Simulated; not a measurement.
# Zr: a trial structure relaxed, part 2 of 4

Where does this trial cell of Zr go when cell and atoms are let free?

DFT PBE, scalar-relativistic, plane waves, PAW. The steps go on from the part before.

## 5. Spin check on a coarse mesh

Input file input.yaml:

```yaml
crystal:
  lattice:
    - [2.9985182682, 0.0, 0.0]
    - [0.0, 2.9985182682, 0.0]
    - [0.0, 0.0, 26.1151813939]
  atoms:
    - { symbol: Zr, position: [0.5, 1.0, 0.2457548755], spin: 1.0 }
    - { symbol: Zr, position: [0.0, 0.5, 0.3286236737], spin: 1.0 }
  periodic: [true, true, false]
basis:
  ecutwfc: 420
kpoints:
  mp_grid: { grid: [6, 6, 1] }
hamiltonian:
  xc: pbe
scf:
  occupations: { method: gaussian, width: 0.1 }
  lower_state_search: "off"
output:
  forces: true
  stress: true
  eigenvalues: true
  populations: true
magnetization:
  spin_polarized: true
```

Started as:

```
dft run input.yaml --threads 1 --pin off --max-ram 2048MiB --backend cpu --events-out ev --progress --plain --runs-dir out
```

Log, cut to the lines that bear on the results:

```text
[...]
SCF converged after 17 iterations
Magnetization: 0.0000 μB (12.0000 up, 12.0000 down)
Absolute magnetization: 0.0000 μB (∫|ρ↑−ρ↓|, with the PAW one-centre terms)
Spin contamination: 0.0000 ħ² per cell (⟨S²⟩ above its minimum at these occupations)
Per-site moments (μB) at R_I (Å): [(2.0301464503006437e-6, 1.2368887856325), (2.0301464504250627e-6, 1.2368887856325)]
Free energy (F): -8366.147689 eV
[...]
  P = ½ c Tr σ = -0.0115 N/m
--- Band table (eV; the first three rows and the last of 20) ---
  k-point 0 ↑: bands = ["-52.8385", "-52.6626", "-31.2150", "-30.4729", "-30.4679", "-30.4679", "-30.2065", "-30.2065", "-8.5532", "-7.2560", "-6.1909", "-4.4997", "-4.4448", "-3.5229", "-1.9607", "-1.9607", "-1.5426"]
[...]
--- Löwdin populations: 2 sites ---
  site symbol       q [e]    m [muB]
     0     Zr     11.9496     0.0000
     1     Zr     11.9496     0.0000
  spilling = 0.004203 (of n_electrons = 24.000000)
```

It took 14 s on 1 thread of Intel Xeon Platinum 8175M at 2.50GHz (Skylake/Cascade Lake), shared host; peak memory 0.56 GiB.

Per atom:

```
atom  Löwdin electrons
 Zr1             11.95
 Zr2             11.95
```

The same cell is solved with trial moments on Zr. The largest site moment that stays is 0.00 μB and the cell's total 0.00 μB. The workflow keeps spin only above 0.25 μB on a site, so the next run goes without spin.

(Continued in part 3 of 4.)
